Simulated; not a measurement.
# CSSi: geometry optimisation

The task: find the minimum of CSSi nearest to the start.

The runs use an electronic-structure code; RKS wB97X-V/def2-SVPD.

1 further run of the same task is left out (set aside as unsound or not needed).

## (1) Starting geometry

3 atoms, charge 0, spin multiplicity 1.

Atoms are counted from 1 here; the program's logs count them from 0.

Bond lengths: C1–Si2 1.965 Å, C1–S3 1.732 Å, Si2–S3 2.159 Å. Angles: Si2–C1–S3 71.1°, C1–Si2–S3 49.4°, C1–S3–Si2 59.5°.

Coordinates:

```xyz
3
charge 0, multiplicity 1
C     0.6054    0.6875    0.4096
Si   -1.0718    0.3305   -0.5507
S     0.4664   -1.0180    0.1411
```

## (2) Relaxation

Contents of input.yaml:

```yaml
crystal:
  periodic: [false, false, false]
  atoms:
    - { symbol: C, position_ang: [0.605434, 0.687534, 0.409601] }
    - { symbol: Si, position_ang: [-1.07185, 0.330477, -0.550659] }
    - { symbol: S, position_ang: [0.466406, -1.018011, 0.141058] }
basis:
  gaussian: { orbitals: def2-SVPD }
hamiltonian:
  xc: { name: wB97X-V }
output:
  forces: true
relax:
  f_tol: 0.003
  max_steps: 120
```

Started as:

```sh
$ dft run input.yaml --threads 1 --pin off --max-ram 2560MiB --backend cpu --events-out ev --progress --plain --runs-dir out
```

The program printed:

```text
Warning: RAYON_NUM_THREADS=1 ignored (pool sized by the plan → 1); use --threads N
The last accepted step is kept in <dir> (removed where the run ends without a failure and the disk answers)
Engine: dft, aarch64-unknown-linux-gnu
Functional definition: wB97X-V
  parameter omega = 0.3/bohr
  parameter cx = 0.167
  parameter cx1 = 0.603
  parameter cx2 = 1.194
  parameter css0 = 0.556
  parameter css1 = -0.257
  parameter cos0 = 1.219
  parameter cos1 = -1.850
  parameter b = 6.0
  parameter c = 0.01
  exchange = spin_sum(e_x_unif_sr(omega)*poly(b97_u_x, 1 - cx, cx1, cx2)) + cx*exact_x_sr(omega) + exact_x_lr(omega)
  correlation = spin_sum(e_c_pw_same_spin*poly(b97_u_same, css0, css1))
      + integral(e_c_pw_opposite_spin*poly(b97_u_opposite, cos0, cos1)) + vv10(b, c)
722 factors; integrals over basis functions are off by at most 4.3e-4 eV
260 factors; integrals over basis functions are off by at most 9.4e-7 eV
mean field evaluation 1: about -19734.8517 eV, gradient 2.0e1 eV
mean field evaluation 2: about -19735.0131 eV, gradient 2.0e1 eV
mean field evaluation 4: about -19736.1823 eV, gradient 1.1e0 eV
mean field evaluation 8: about -19736.1944 eV, gradient 3.3e-2 eV
mean field evaluation 16: about -19736.1944 eV, gradient 3.2e-5 eV
mean field -19736.19441284 eV, -725.2917669989 hartree, gradient 3.2e-5 eV, S^2 0.000000; 0 other end points of the search recorded, 0 dependent functions left out
the calculation of the forces begins
reference -19736.19441086 eV, -725.2917669261 hartree; 18, 18 occupied and 53, 53 virtual orbitals, 722 factors
relax step   1: F+E_penalty+E_count = -19736.19441284 eV  Δ(F+E_penalty+E_count) = +0.000e0 eV  max|allowed force component| = 8.790e-1 eV/Å  Δτ_max = 0.0000 Å  (32 SCF iters, accepted)
these checks for a lower state are left out or cut short: starts, cluster_reference, orbital_swaps, neighbouring_geometries, increment
722 factors; integrals over basis functions are off by at most 4.4e-4 eV
260 factors; integrals over basis functions are off by at most 9.1e-7 eV
mean field -19736.21565012 eV, -725.2925474544 hartree, gradient 5.6e-5 eV, S^2 0.000000; 0 other end points of the search recorded, 0 dependent functions left out
the calculation of the forces begins
reference -19736.21564813 eV, -725.2925473815 hartree; 18, 18 occupied and 53, 53 virtual orbitals, 722 factors
relax step   2: F+E_penalty+E_count = -19736.21565012 eV  Δ(F+E_penalty+E_count) = -2.124e-2 eV  max|allowed force component| = 4.000e-1 eV/Å  Δτ_max = 0.0163 Å  (34 SCF iters, accepted)
these checks for a lower state are left out or cut short: starts, cluster_reference, orbital_swaps, neighbouring_geometries, increment
722 factors; integrals over basis functions are off by at most 4.4e-4 eV
260 factors; integrals over basis functions are off by at most 9.0e-7 eV
mean field -19736.22088393 eV, -725.2927397933 hartree, gradient 5.7e-5 eV, S^2 0.000000; 0 other end points of the search recorded, 0 dependent functions left out
the calculation of the forces begins
reference -19736.22088194 eV, -725.2927397204 hartree; 18, 18 occupied and 53, 53 virtual orbitals, 722 factors
relax step   3: F+E_penalty+E_count = -19736.22088393 eV  Δ(F+E_penalty+E_count) = -5.234e-3 eV  max|allowed force component| = 3.347e-2 eV/Å  Δτ_max = 0.0113 Å  (34 SCF iters, accepted)
these checks for a lower state are left out or cut short: starts, cluster_reference, orbital_swaps, neighbouring_geometries, increment
722 factors; integrals over basis functions are off by at most 4.4e-4 eV
260 factors; integrals over basis functions are off by at most 9.0e-7 eV
mean field evaluation 32: about -19736.2209 eV, gradient 9.5e-5 eV
mean field -19736.22094143 eV, -725.2927419063 hartree, gradient 1.9e-5 eV, S^2 0.000000; 0 other end points of the search recorded, 0 dependent functions left out
the calculation of the forces begins
reference -19736.22093944 eV, -725.2927418334 hartree; 18, 18 occupied and 53, 53 virtual orbitals, 722 factors
relax step   4: F+E_penalty+E_count = -19736.22094143 eV  Δ(F+E_penalty+E_count) = -5.750e-5 eV  max|allowed force component| = 1.296e-2 eV/Å  Δτ_max = 0.0018 Å  (30 SCF iters, accepted)
these checks for a lower state are left out or cut short: starts, cluster_reference, orbital_swaps, neighbouring_geometries, increment
722 factors; integrals over basis functions are off by at most 4.4e-4 eV
260 factors; integrals over basis functions are off by at most 9.0e-7 eV
mean field -19736.22094717 eV, -725.2927421176 hartree, gradient 1.2e-5 eV, S^2 0.000000; 0 other end points of the search recorded, 0 dependent functions left out
the calculation of the forces begins
reference -19736.22094519 eV, -725.2927420447 hartree; 18, 18 occupied and 53, 53 virtual orbitals, 722 factors
relax step   5: F+E_penalty+E_count = -19736.22094717 eV  Δ(F+E_penalty+E_count) = -5.749e-6 eV  max|allowed force component| = 1.509e-4 eV/Å  Δτ_max = 0.0004 Å  (27 SCF iters, accepted)
722 factors; integrals over basis functions are off by at most 4.4e-4 eV
260 factors; integrals over basis functions are off by at most 9.0e-7 eV
mean field -19736.22094717 eV, -725.2927421176 hartree, gradient 1.2e-5 eV, S^2 0.000000; 1 other end points of the search recorded, 0 dependent functions left out
the calculation of the forces begins
reference -19736.22094519 eV, -725.2927420447 hartree; 18, 18 occupied and 53, 53 virtual orbitals, 722 factors
Total energy: -19736.22094519 eV, -725.2927420447 hartree
Atom 0 at     0.592608     0.678421     0.401539 Å, force    -0.000089    -0.000151    -0.000066 eV/Å
Atom 1 at    -1.050778     0.325370    -0.539676 Å, force     0.000091     0.000005     0.000050 eV/Å
Atom 2 at     0.458159    -1.003791     0.138138 Å, force    -0.000002     0.000146     0.000015 eV/Å
Dipole moment:    -0.350527    -0.221477    -0.217237 e Å
```

Run time: 25 s. Hardware: 1 thread of Arm Neoverse V2, shared host; peak memory 0.17 GiB.

Along the way:

| step | energy from step 1 (eV) | largest force component (eV/Å) |
| --- | --- | --- |
| 1 | 0.0000 | 0.8790 |
| 2 | -0.0212 | 0.4000 |
| 3 | -0.0265 | 0.0335 |
| 4 | -0.0265 | 0.0130 |
| 5 | -0.0265 | 0.0002 |

Close pairs (by a distance rule), those that changed most:

| bond | before (Å) | after (Å) | change (Å) |
| --- | --- | --- | --- |
| C1–Si2 | 1.965 | 1.926 | -0.039 |
| Si2–S3 | 2.159 | 2.122 | -0.037 |
| C1–S3 | 1.732 | 1.708 | -0.024 |

## (3) Outcome

```
             quantity      value
        energy gained  0.0265 eV
root mean square move    0.020 Å
        dipole moment     2.25 D
```

What this shows: Bond lengths: C1–Si2 1.926 Å, C1–S3 1.708 Å, Si2–S3 2.122 Å. Angles: Si2–C1–S3 71.2°, C1–Si2–S3 49.6°, C1–S3–Si2 59.2°. No frequencies were computed here.
